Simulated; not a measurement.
# Hg3WN3: what a guessed cell relaxes into, part 2 of 3

Aim: relax a trial structure of Hg3WN3 and see where it ends.

DFT PBE, scalar-relativistic, plane waves, PAW.

## 4. Relaxation on the finer mesh

The end of the coarse run is made exact in the group found at a tolerance of 0.06 Å and reduced to its primitive cell.

The input, input.yaml:

```yaml
crystal:
  lattice:
    - [5.2654622973, 0.0, 0.0]
    - [0.0, 5.2654622973, 0.0]
    - [0.0, 0.0, 5.2654622973]
  atoms:
    - { symbol: Hg, position: [0.5, 0.0, 0.0] }
    - { symbol: Hg, position: [0.0, 0.5, 0.0] }
    - { symbol: Hg, position: [0.0, 0.0, 0.5] }
    - { symbol: W, position: [0.0, 0.0, 0.0] }
    - { symbol: "N", position: [0.0, 0.5, 0.5], spin: 1.57 }
    - { symbol: "N", position: [0.5, 0.0, 0.5], spin: 1.57 }
    - { symbol: "N", position: [0.5, 0.5, 0.0], spin: 1.57 }
basis:
  ecutwfc: 420
kpoints:
  mp_grid: { grid: [8, 8, 8] }
hamiltonian:
  xc: pbe
scf:
  occupations: { method: gaussian, width: 0.1 }
output:
  forces: true
  stress: true
  eigenvalues: true
  populations: true
  write_density: true
  write_potential: true
  elf: true
  volumetric_format: npy
magnetization:
  spin_polarized: true
relax:
  adjacent_minimum: "off"
  f_tol: 0.01
  max_steps: 80
  cell: { stress_tol: 0.05 }
```

The run is started by

```bash
dft run input.yaml --threads 1 --pin off --max-ram 2048MiB --backend cpu --events-out ev --progress --plain --runs-dir out
```

Output:

```text
Warning: RAYON_NUM_THREADS=1 ignored (pool sized by the plan → 1); use --threads N
Engine: dft, aarch64-unknown-linux-gnu
Pseudopotentials: kind: paw
Pseudopotential: Hg, paw, valence charge 20, recommended cutoff 420 eV (normal), Hg.paw
Pseudopotential: W, paw, valence charge 14, recommended cutoff 420 eV (normal), W.paw
Pseudopotential: N, paw, valence charge 5, recommended cutoff 420 eV (normal), N.paw
Functional definition: PBE
  parameter kappa = 0.804
  parameter beta = 0.06672455060314922
  exchange = pbe_x(kappa = kappa, mu = beta*pi^2/3)
  correlation = pbe_c(beta = beta)
Crystal: 7 atoms, lattice volume = 145.985 Å³
Basis set: ecut = 420 eV, 2897 PW (Γ), exchange–correlation on 72×72×72 points (8 copies of the dense FFT grid, shifted against one another)
Bands: 57, of which v1, the nominal top of the filled ones, is band 45 counted from 1 (44 counted from 0)
Symmetry: 48 space group operations
Space group: Pm-3m (ITA 221), of the structure as read, at distance tolerance 5.3e-5 Å
Magnetic group: BNS 221.92 (UNI 1594), of the structure as read, at distance tolerance 5.3e-5 Å
k-points: 35 of 512
Non-local potential: Hg, projectors of the file, l = 0: 3, l = 1: 2, l = 2: 2, l = 3: 1
Non-local potential: W, projectors of the file, l = 0: 3, l = 1: 2, l = 2: 2, l = 3: 1
Non-local potential: N, projectors of the file, l = 0: 2, l = 1: 2, l = 2: 1
PAW form: soft (Blöchl's): semilocal exchange-correlation on the pseudo side does not see the compensation charge
PAW one-centre angular grid: Hg, 590 points (default); XC on 64 Gauss nodes
PAW one-centre angular grid: W, 590 points (default); XC on 64 Gauss nodes
PAW one-centre angular grid: N, 110 points (default); XC on 64 Gauss nodes
Initial density: superposition of atomic densities (chi_scale 0.1, normalization cell, long waves kept (reshape's long-wave potential 0.14 eV rms))
Starting moments: Σ|m| = 4.71 μB on 3 of 7 sites
Initial wavefunctions: pseudopotential atomic-orbital guess
Functional: x = pbe(κ = 0.804, μ = 0.2195149727645171), c = pbe(β = 0.06672455060314922)
SCF iter   1: F=—  HF=-52959.351861 eV  |F-HF|=—  |Δ(HF+E_count)|=         —  Δρ=2.88e-2 (↑2.63e-2 ↓2.88e-2)  dr2=3.48e0  dr2_m=3.93e-1  M=4.420 μB ∫|m|=5.085 μB  β_m=0.30  ethr=3.10e-3  ⟨swp⟩=6.1  Hψ=14247  notcnv=0  defer=28
Mixer restart at iter 1: flushing history
preconditioner: auto → Kerker (q_TF=auto, 2.512 Å⁻¹)  [metal: Δε(μ)=0.010 eV  Ē_g=9.418 eV  σ=0.100 eV  W_gap=0.06  n_scr=32 (ndim 8)  ℏωp=23.2 eV  f_vac=0.115  D(μ)=3.69/eV (n_scr^D=26)]
spin=Collinear: Kerker preconditioning applied to the charge; magnetization (m = ρ↑ − ρ↓) channel mixes plain (no charge-response kernel on spin).
SCF iter   2: F=—  HF=-52958.818476 eV  |F-HF|=—  |Δ(HF+E_count)|=   5.33e-1  Δρ=2.01e-2 (↑1.73e-2 ↓2.01e-2)  dr2=1.33e0  dr2_m=2.29e-1  M=4.404 μB ∫|m|=5.068 μB  β_m=0.55  ethr=3.10e-3  ⟨swp⟩=2.0  Hψ=5224  notcnv=0  defer=213
SCF iter   3: F=—  HF=-52958.668623 eV  |F-HF|=—  |Δ(HF+E_count)|=   1.50e-1  Δρ=6.48e-3 (↑6.39e-3 ↓6.48e-3)  dr2=1.28e-1  dr2_m=1.98e-2  M=4.374 μB ∫|m|=5.070 μB  β_m=0.78  ethr=1.49e-3  ⟨swp⟩=2.0  Hψ=6736  notcnv=0  defer=262
SCF iter   4: F=—  HF=-52958.839044 eV  |F-HF|=—  |Δ(HF+E_count)|=         —  Δρ=1.95e-3 (↑1.77e-3 ↓1.95e-3)  dr2=3.08e-2  dr2_m=4.40e-4  M=4.392 μB ∫|m|=5.102 μB  β_m=0.78  ethr=1.44e-4  ⟨swp⟩=2.0  Hψ=7208  notcnv=0  defer=271
Mixer restart at iter 4: flushing history
SCF iter   5: F=—  HF=-52958.837761 eV  |F-HF|=—  |Δ(HF+E_count)|=   1.28e-3  Δρ=1.11e-3 (↑1.04e-3 ↓1.11e-3)  dr2=1.63e-2  dr2_m=1.04e-4  M=4.407 μB ∫|m|=5.123 μB  β_m=0.81  ethr=3.46e-5  ⟨swp⟩=1.8  Hψ=4252  notcnv=0  defer=275
SCF iter   6: F=—  HF=-52958.838076 eV  |F-HF|=—  |Δ(HF+E_count)|=   3.15e-4  Δρ=6.14e-4 (↑5.57e-4 ↓6.14e-4)  dr2=5.67e-3  dr2_m=2.14e-5  M=4.396 μB ∫|m|=5.112 μB  β_m=0.90  ethr=1.83e-5  ⟨swp⟩=1.7  Hψ=4133  notcnv=0  defer=274
SCF iter   7: F=—  HF=-52958.838935 eV  |F-HF|=—  |Δ(HF+E_count)|=   8.60e-4  Δρ=3.76e-4 (↑3.70e-4 ↓3.76e-4)  dr2=2.25e-3  dr2_m=1.71e-5  M=4.392 μB ∫|m|=5.103 μB  β_m=0.95  ethr=6.37e-6  ⟨swp⟩=1.4  Hψ=4018  notcnv=0  defer=275
SCF iter   8: F=—  HF=-52958.839709 eV  |F-HF|=—  |Δ(HF+E_count)|=   7.74e-4  Δρ=1.65e-4 (↑1.65e-4 ↓1.38e-4)  dr2=2.77e-4  dr2_m=3.09e-6  M=4.391 μB ∫|m|=5.089 μB  β_m=0.92  ethr=2.53e-6  ⟨swp⟩=2.0  Hψ=5144  notcnv=0  defer=275
SCF iter   9: F=—  HF=-52958.839900 eV  |F-HF|=—  |Δ(HF+E_count)|=   1.91e-4  Δρ=9.08e-5 (↑5.00e-5 ↓9.08e-5)  dr2=5.35e-5  dr2_m=2.14e-6  M=4.390 μB ∫|m|=5.081 μB  β_m=0.96  ethr=3.11e-7  ⟨swp⟩=2.0  Hψ=5991  notcnv=0  defer=275
SCF iter  10: F=—  HF=-52958.839520 eV  |F-HF|=—  |Δ(HF+E_count)|=   3.80e-4  Δρ=3.64e-5 (↑3.64e-5 ↓2.74e-5)  dr2=4.97e-6  dr2_m=2.63e-7  M=4.392 μB ∫|m|=5.079 μB  β_m=0.98  ethr=6.01e-8  ⟨swp⟩=2.3  Hψ=6019  notcnv=0  defer=275
SCF iter  11: F=—  HF=-52958.839526 eV  |F-HF|=—  |Δ(HF+E_count)|=   6.89e-6  Δρ=1.62e-5 (↑1.62e-5 ↓1.29e-5)  dr2=7.83e-7  dr2_m=1.31e-7  M=4.392 μB ∫|m|=5.078 μB  β_m=0.97  ethr=5.59e-9  ⟨swp⟩=2.4  Hψ=6031  notcnv=0  defer=275
SCF iter  12: F=—  HF=-52958.839528 eV  |F-HF|=—  |Δ(HF+E_count)|=   1.74e-6  Δρ=5.49e-6 (↑4.27e-6 ↓5.49e-6)  dr2=5.80e-8  dr2_m=2.36e-8  M=4.393 μB ∫|m|=5.077 μB  β_m=0.99  ethr=1.12e-10  ⟨swp⟩=13.7  Hψ=29047  notcnv=0
SCF iter  13: F=—  HF=-52958.839528 eV  |F-HF|=—  |Δ(HF+E_count)|=   2.00e-7  Δρ=4.74e-6 (↑1.47e-6 ↓4.74e-6)  dr2=1.26e-7  dr2_m=5.24e-9  M=4.393 μB ∫|m|=5.077 μB  β_m=0.99  ethr=6.51e-11  ⟨swp⟩=10.0  Hψ=24080  notcnv=0
SCF iter  14: F=-52958.839528 eV  HF=-52958.839528 eV  |F-HF|=1.24e-9  |Δ(HF+E_count)|=   5.76e-9  Δρ=8.74e-7 (↑8.74e-7 ↓2.79e-7)  dr2=2.39e-9  dr2_m=2.55e-10  M=4.393 μB ∫|m|=5.076 μB  ethr=6.51e-11  ⟨swp⟩=6.3  Hψ=22718  notcnv=0
SCF 1 converged in 14 iterations: F = -52958.839528 eV  dr2 = 2.39e-9
relax step   1: F+E_penalty+E_count = -52958.83952844 eV  Δ(F+E_penalty+E_count) = +0.000e0 eV  max|allowed force component| = 2.912e-29 eV/Å  Δτ_max = 0.0000 Å  P = -0.013 GPa  Ω = 145.985 Å³  (14 SCF iters, dr2 threshold 1.00e-7 eV, accepted)
Initial density: handed on by an earlier stage of this run
Starting moments: Σ|m| = 4.71 μB on 3 of 7 sites; this step starts from the density that it was given
Initial wavefunctions: pseudopotential atomic-orbital guess (no wavefunctions were taken with the density)
iter 1 solved again at ethr=2.39e-7 eV; its pass at ethr=3.10e-3 eV (dr2=2.12e-4 eV) is discarded
SCF iter   1: F=—  HF=-52958.839523 eV  |F-HF|=—  |Δ(HF+E_count)|=         —  Δρ=9.80e-7 (↑9.80e-7 ↓7.51e-7)  dr2=9.96e-10  dr2_m=6.32e-10  M=4.393 μB ∫|m|=5.076 μB  β_m=0.65  ethr=2.39e-7  ⟨swp⟩=3.5  Hψ=24929  notcnv=0
eigensolver tolerance schedule: the retry pair's looser diagonalisation over-reported the residual by 213263.64 of it (diagonalisation noise at an unbounded share of the residual, at the tolerance the schedule requests for it); recorded, not acted on — ethr = c·dr2/N_el stays at c = 1.0e-1
preconditioner: auto → Kerker (q_TF=auto, 2.279 Å⁻¹)  [metal: Δε(μ)=0.024 eV  Ē_g=9.263 eV  σ=0.100 eV  W_gap=0.13  n_scr=26 (ndim 8)  ℏωp=23.2 eV  f_vac=0.129  D(μ)=4.05/eV (n_scr^D=26)]
spin=Collinear: Kerker preconditioning applied to the charge; magnetization (m = ρ↑ − ρ↓) channel mixes plain (no charge-response kernel on spin).
SCF iter   2: F=—  HF=-52958.839528 eV  |F-HF|=—  |Δ(HF+E_count)|=   5.70e-6  Δρ=5.52e-7 (↑5.52e-7 ↓4.29e-7)  dr2=4.44e-10  dr2_m=1.80e-10  M=4.393 μB ∫|m|=5.076 μB  β_m=0.51  ethr=1.12e-12  ⟨swp⟩=4.7  Hψ=12335  notcnv=0
SCF iter   3: F=—  HF=-52958.839528 eV  |F-HF|=—  |Δ(HF+E_count)|=  1.82e-10  Δρ=3.83e-7 (↑3.83e-7 ↓3.66e-7)  dr2=1.64e-10  dr2_m=1.38e-10  M=4.393 μB ∫|m|=5.076 μB  β_m=0.75  ethr=1.00e-12  ⟨swp⟩=1.8  Hψ=4132  notcnv=0
SCF iter   4: F=—  HF=-52958.839528 eV  |F-HF|=—  |Δ(HF+E_count)|=  3.71e-10  Δρ=2.57e-7 (↑2.57e-7 ↓5.23e-8)  dr2=2.06e-10  dr2_m=2.58e-11  M=4.393 μB ∫|m|=5.076 μB  β_m=0.83  ethr=1.00e-12  ⟨swp⟩=2.1  Hψ=4954  notcnv=0
SCF iter   5: F=-52958.839528 eV  HF=-52958.839528 eV  |F-HF|=2.18e-11  |Δ(HF+E_count)|=  7.28e-11  Δρ=1.35e-7 (↑1.12e-7 ↓1.35e-7)  dr2=6.07e-11  dr2_m=2.75e-12  M=4.393 μB ∫|m|=5.076 μB  ethr=1.00e-12  ⟨swp⟩=6.1  Hψ=18967  notcnv=0
SCF 2 converged in 5 iterations: F = -52958.839528 eV  dr2 = 6.07e-11
relax step   2: F+E_penalty+E_count = -52958.83952844 eV  Δ(F+E_penalty+E_count) = -2.561e-9 eV  max|allowed force component| = 2.947e-29 eV/Å  Δτ_max = 0.0000 Å  P = -0.013 GPa  Ω = 145.985 Å³  stress off target by 1.35e-2 GPa  SCF on the basis re-selected at this cell (its energy is not comparable with the rows above)  (5 SCF iters)
basis re-selected at this cell: Δ(F+E_penalty+E_count) = -2.561e-9 eV, ΔP = -0.000 GPa vs the last step (what re-selecting the basis moved, of the pressure what is left beyond the Pulay correction that the steps carried, after the strain that the cell walked since its last selection, with what the two solves' SCF thresholds leave and, on support functions, any second-order correction that the steps lacked; it is no measure of the basis error at this ecutwfc). This SCF's stress stands 1.35e-2 GPa from its target on what of the cell is left free (relax.cell.stress_tol is 5.00e-2 GPa) and its largest allowed force component is 2.95e-29 eV/Å (relax.f_tol is 1.00e-2 eV/Å): within both
SCF converged after 5 iterations
Magnetization: 4.3928 μB (46.6964 up, 42.3036 down)
Absolute magnetization: 5.0811 μB (∫|ρ↑−ρ↓|, with the PAW one-centre terms)
Spin contamination: 0.2711 ħ² per cell (⟨S²⟩ above its minimum at these occupations)
Per-site moments (μB) at R_I (Å): [(0.021209538769539068, 1.086001598818125), (0.021209538769539554, 1.086001598818125), (0.021209538769539613, 1.086001598818125), (-0.05581881402920687, 1.086001598818125), (1.3991009677373494, 1.086001598818125), (1.3991009677373496, 1.086001598818125), (1.399100967737349, 1.086001598818125)]
Free energy (F): -52958.839528 eV
Harris-Foulkes:  -52958.839528 eV  (|F-HF|=2.18e-11)
Internal energy: -52958.819283 eV  (E = F + TS)
E sigma→0 (E₀):  -52958.829406 eV
Entropy (-TS):   -0.020245 eV (-2.892 meV/atom)
Fermi energy:    9.146917 eV
--- Per-component energies (eV) ---
  E_band       = -1713.073137
  E_kinetic    = 2614.105447
  E_local      = -11965.126382  (includes V_loc(G=0)·N_el)
  E_nonlocal   = 361.233501
  E_hartree    = 5006.170139
  E_xc         = -1096.042792
  E_vxc        = -1237.926872  (∫ρ·V_xc dr)
  E_paw        = -38770.852678  (= ΣΔE_a)
  E_vpaw       = -1497.702465  (= ΣTr[D̂ρ^β])
  E_aug_tail   = 0.003006  (compensation charges beyond the density's cutoff)
  E_ewald      = -9108.309524
  E_smearing   = -0.020245  (= −TS)
  E_closure    = -0.000000  (closes the sum)
  Σ components = -52958.839528   (vs F -52958.839528, Δ=0.00e0)
--- Forces (eV/Å), atoms counted from 1 ---
  atom   1  Hg    -0.00000000    -0.00000000     0.00000000
  atom   2  Hg     0.00000000     0.00000000     0.00000000
  atom   3  Hg     0.00000000    -0.00000000     0.00000000
  atom   4  W      0.00000000    -0.00000000    -0.00000000
  atom   5  N      0.00000000     0.00000000     0.00000000
  atom   6  N      0.00000000    -0.00000000     0.00000000
  atom   7  N      0.00000000    -0.00000000     0.00000000
  max |Σ_I F_I| component: 1.51e-28 eV/Å
--- Stress (GPa, compression-positive) ---
       -0.013461       0.000000       0.000000
        0.000000      -0.013461       0.000000
        0.000000       0.000000      -0.013461
  P = ⅓ Tr σ = -0.0135 GPa (-0.135 kbar)
--- Band table (eV; the first three rows and the last of 70) ---
  k-point 0 ↑: bands = ["-105.5195", "-105.5194", "-105.5194", "-65.0417", "-54.1385", "-54.1385", "-54.1385", "-53.8605", "-53.8605", "-53.8605", "-53.8602", "-53.8602", "-53.8602", "-29.3049", "-29.3049", "-29.3049", "-4.9557", "-4.5705", "-4.5705", "0.7892", "1.4607", "1.4607", "1.8444", "1.8444", "1.8444", "2.9576", "2.9576", "2.9576", "2.9830", "2.9830", "2.9830", "3.1482", "3.3138", "3.3138", "5.1829", "5.7426", "5.7426", "5.7426", "6.5861", "6.5861", "6.6717", "6.6717", "6.6717", "7.1605", "7.1605", "7.1605", "9.9660", "9.9660", "9.9660", "12.1034", "12.1034", "12.1034", "14.0716", "14.0716", "16.1585", "18.4026", "18.4026"]
  k-point 1 ↑: bands = ["-105.5195", "-105.5194", "-105.5194", "-65.0417", "-54.1385", "-54.1385", "-54.1383", "-53.8605", "-53.8605", "-53.8605", "-53.8602", "-53.8602", "-53.8602", "-29.3071", "-29.3049", "-29.3049", "-4.9329", "-4.5778", "-4.5557", "0.8387", "1.4617", "1.5298", "1.8474", "1.8812", "1.8812", "2.9117", "2.9117", "2.9577", "2.9743", "2.9743", "2.9799", "3.0900", "3.2110", "3.2862", "4.8410", "5.8007", "5.8007", "5.9321", "5.9751", "6.6648", "6.6648", "6.6995", "7.1625", "7.1625", "7.3794", "7.5157", "9.8887", "9.8887", "9.9631", "11.2999", "12.1130", "12.1130", "14.0996", "14.4565", "16.3486", "17.7913", "18.1699"]
  k-point 2 ↑: bands = ["-105.5195", "-105.5194", "-105.5194", "-65.0418", "-54.1385", "-54.1385", "-54.1378", "-53.8605", "-53.8604", "-53.8604", "-53.8602", "-53.8602", "-53.8602", "-29.3123", "-29.3050", "-29.3050", "-4.8716", "-4.6013", "-4.5196", "0.9289", "1.4639", "1.7531", "1.8546", "1.9845", "1.9845", "2.7876", "2.7876", "2.9076", "2.9407", "2.9551", "2.9551", "2.9577", "2.9724", "3.2585", "4.5055", "5.4900", "5.9543", "5.9543", "6.1676", "6.6251", "6.6251", "6.7899", "7.1731", "7.1731", "8.0234", "8.4401", "9.7143", "9.7143", "9.9378", "9.9561", "12.1218", "12.1218", "14.1935", "14.7555", "16.8510", "17.1979", "17.5652"]
  k-point 34 ↓: bands = ["-105.4917", "-105.4917", "-105.4917", "-65.0739", "-54.1223", "-54.1210", "-54.1210", "-53.8221", "-53.8221", "-53.8221", "-53.8197", "-53.8197", "-53.8197", "-29.3620", "-29.3620", "-29.3620", "-2.2406", "-2.2406", "-2.2406", "2.0203", "2.0203", "2.0203", "2.2945", "2.2945", "2.2945", "2.2976", "2.2976", "2.2976", "2.6278", "2.9447", "2.9447", "2.9447", "3.0591", "3.0591", "4.8687", "4.8687", "4.8687", "5.7707", "7.8207", "7.8207", "8.1251", "8.1251", "8.1251", "9.1797", "10.0383", "10.0383", "10.0383", "10.6872", "10.6872", "12.1734", "12.1734", "12.1734", "15.4532", "15.4532", "15.4532", "18.0446", "18.0446"]
--- Relaxed structure (1 steps of the walk, 1 accepted, 1 SCFs on fresh bases) ---
  F+E_penalty+E_count = -52958.83952844 eV   max|allowed force component| = 2.947e-29 eV/Å   (the final SCF, on the basis selected at the relaxed cell)
  cell:  # Å, volume = 145.9854 Å³
    - [5.2654622973, 0.0, 0.0]
    - [0.0, 5.2654622973, 0.0]
    - [0.0, 0.0, 5.2654622973]
  atoms:
    - { symbol: Hg, position: [0.5, 0.0, 0.0] }
    - { symbol: Hg, position: [0.0, 0.5, 0.0] }
    - { symbol: Hg, position: [0.0, 0.0, 0.5] }
    - { symbol: W, position: [0.0, 0.0, 0.0] }
    - { symbol: N, position: [0.0, 0.5, 0.5] }
    - { symbol: N, position: [0.5, 0.0, 0.5] }
    - { symbol: N, position: [0.5, 0.5, 0.0] }
--- Löwdin populations: 7 sites ---
  site symbol       q [e]    m [muB]
     0     Hg     18.9867    -0.0155
     1     Hg     18.9867    -0.0155
     2     Hg     18.9867    -0.0155
     3      W     14.4930    -0.1557
     4      N      5.6121     1.5792
     5      N      5.6121     1.5792
     6      N      5.6121     1.5792
  spilling = 0.007983 (of n_electrons = 89.000000)
```

Wall time 1.8 min (1 thread of Arm Neoverse V1, shared host); peak memory 0.7 GiB.

Step by step:

| step | energy from step 1 (eV/cell) | largest force component (eV/Å) | pressure (GPa) | volume (Å³) |
| --- | --- | --- | --- | --- |
| 1 | 0.0000 | 0.0000 | -0.01 | 145.99 |
| 2 | 0.0000 | 0.0000 | -0.01 | 145.99 |

Step 1 is the start. Step 2 repeats the geometry before it on a plane-wave basis chosen anew for that cell, so its energy need not be comparable with the rows above.

|  | before | after | change |
| --- | --- | --- | --- |
| a (Å) | 5.265 | 5.265 | 0.0 % |
| b (Å) | 5.265 | 5.265 | 0.0 % |
| c (Å) | 5.265 | 5.265 | 0.0 % |
| volume (Å³/atom) | 20.86 | 20.86 | 0.0 % |
| shortest distance (Å) | 2.633 | 2.633 | 0.0 % |
| space group (0.01 Å) | Pm-3m | Pm-3m | same |

Forces and stress were held to the start's 48 operations: a distortion of lower symmetry was not tested.

Site by site:

| atom | moment in the atom's sphere (μB) | Löwdin electrons |
| --- | --- | --- |
| Hg1 | 0.02 | 18.99 |
| Hg2 | 0.02 | 18.99 |
| Hg3 | 0.02 | 18.99 |
| W4 | -0.06 | 14.49 |
| N5 | 1.40 | 5.61 |
| N6 | 1.40 | 5.61 |
| N7 | 1.40 | 5.61 |

The Löwdin counts miss 0.71 of the 89 electrons, which the atomic orbitals do not span, so they are no charges.

Density in a lattice plane of the grid's cell (edges 5.27 and 5.27 Å, at 0.000 of the third edge), which holds Hg and W and N.

Values in e/Å³, 12 rows by 12 columns:
```
 5.09  3.48  0.84  0.38  0.91  5.40  9.41  5.40  0.91  0.38  0.84  3.48
 1.54  0.84  0.29  0.20  0.32  0.97  1.70  0.97  0.32  0.20  0.29  0.84
 0.53  0.38  0.20  0.12  0.13  0.22  0.29  0.22  0.13  0.12  0.20  0.38
 1.57  0.91  0.32  0.13  0.15  0.33  0.49  0.33  0.15  0.13  0.32  0.91
 9.57  5.40  0.97  0.22  0.33  1.35  2.40  1.35  0.33  0.22  0.97  5.40
16.91  9.41  1.70  0.29  0.49  2.40  3.57  2.40  0.49  0.29  1.70  9.41
 9.57  5.40  0.97  0.22  0.33  1.35  2.40  1.35  0.33  0.22  0.97  5.40
 1.57  0.91  0.32  0.13  0.15  0.33  0.49  0.33  0.15  0.13  0.32  0.91
 0.53  0.38  0.20  0.12  0.13  0.22  0.29  0.22  0.13  0.12  0.20  0.38
 1.54  0.84  0.29  0.20  0.32  0.97  1.70  0.97  0.32  0.20  0.29  0.84
 5.09  3.48  0.84  0.38  0.91  5.40  9.41  5.40  0.91  0.38  0.84  3.48
 3.59  5.09  1.54  0.53  1.57  9.57 16.91  9.57  1.57  0.53  1.54  5.09
```
Columns run along the first of these edges and rows up along the second, over one cell in 12 and 12 even steps from the bottom left corner. Atoms in the plane (fractional): Hg at (0.50, 0.00), Hg at (0.00, 0.50), W at (0.00, 0.00), N at (0.50, 0.50).

ELF in the same plane.

Ten even steps from '0' (0.00) to '9' (0.84):
```
357754434567776543445775
887533433456665433433578
774222333345554333322247
543222222233333222222234
444332211122222111223344
333332111234443211123333
444332113678987631123344
665432225899999852223456
776543237997579973234567
986543238984248983234568
776543237997579973234567
665432225899999852223456
444332113678987631123344
333332111234443211123333
444332211122222111223344
543222222233333222222234
774222333345554333322247
887533433456665433433578
357754434567776543445775
027864434568986543446872
```
Columns run along the first of these edges and rows up along the second, over one cell in 24 and 20 even steps from the bottom left corner. Atoms in the plane (fractional): Hg at (0.50, 0.00), Hg at (0.00, 0.50), W at (0.00, 0.00), N at (0.50, 0.50).

Both are smooth fields of the valence electrons: close to the nuclei they are not physical.

Spin density (up less down) in a lattice plane of the grid's cell (edges 5.27 and 5.27 Å, at 0.000 of the third edge), which holds Hg and W and N.

Ten even steps from '0' (-0.02 e/Å³) to '9' (0.92 e/Å³):
```
000000000000000000000000
000000000000000000000000
000000000000000000000000
000000000000000000000000
000000000000000000000000
000000000000000000000000
000000000001110000000000
000000000123432100000000
000000000146764100000000
000000000258985200000000
000000000146764100000000
000000000123432100000000
000000000001110000000000
000000000000000000000000
000000000000000000000000
000000000000000000000000
000000000000000000000000
000000000000000000000000
000000000000000000000000
000000000000000000000000
```
Columns run along the first of these edges and rows up along the second, over one cell in 24 and 20 even steps from the bottom left corner. Atoms in the plane (fractional): Hg at (0.50, 0.00), Hg at (0.00, 0.50), W at (0.00, 0.00), N at (0.50, 0.50).

Outside the cores ELF peaks at 0.86 in the shell around N, 0.7 Å from N.

[end of part 2 of 3]
